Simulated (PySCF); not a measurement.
# C2H2CoF2N2 (CoF2(CNH)2): the cost of one run

Computed with PySCF 2.14.0 and routines of our own; the level stands in each step. Atoms count from 0.

## 1. The system as given

9 atoms, charge 0, states of the metal's open shell are computed; geometry from: model geometry, bond lengths from ionic radii.

## 2. Ligand-field states: state-averaged CASSCF

The job: settings as JSON, then the geometry in Å.

```
{"job": {"kind": "lf", "basis": {"metal": "x2c-TZVPall", "ligand": "x2c-SVPall"}, "nevpt": true}, "charge": 0, "metal": "Co", "open_shell": "d7"}
Co     0.000000     0.000000     0.000000
F      1.056551     1.056551     1.056551
F     -1.056551    -1.056551     1.056551
C     -1.102739     1.102739    -1.102739
N     -1.772465     1.772465    -1.772466
H     -2.355589     2.355589    -2.355590
C      1.102739    -1.102739    -1.102739
N      1.772465    -1.772465    -1.772466
H      2.355589    -2.355589    -2.355590
```

Method: state-averaged CASSCF of the metal d shell, SC-NEVPT2 on the averaged canonical orbitals, state-interaction spin-orbit coupling.

The run is started by

```console
> OMP_NUM_THREADS=1 python lf_run.py task.json out
```

This one command runs all jobs of the session in turn.

Q: Estimate the wall time and peak memory of this first job on 1 thread of Arm Neoverse N1, shared host.

About 18 s, with a peak of 0.32 GiB.
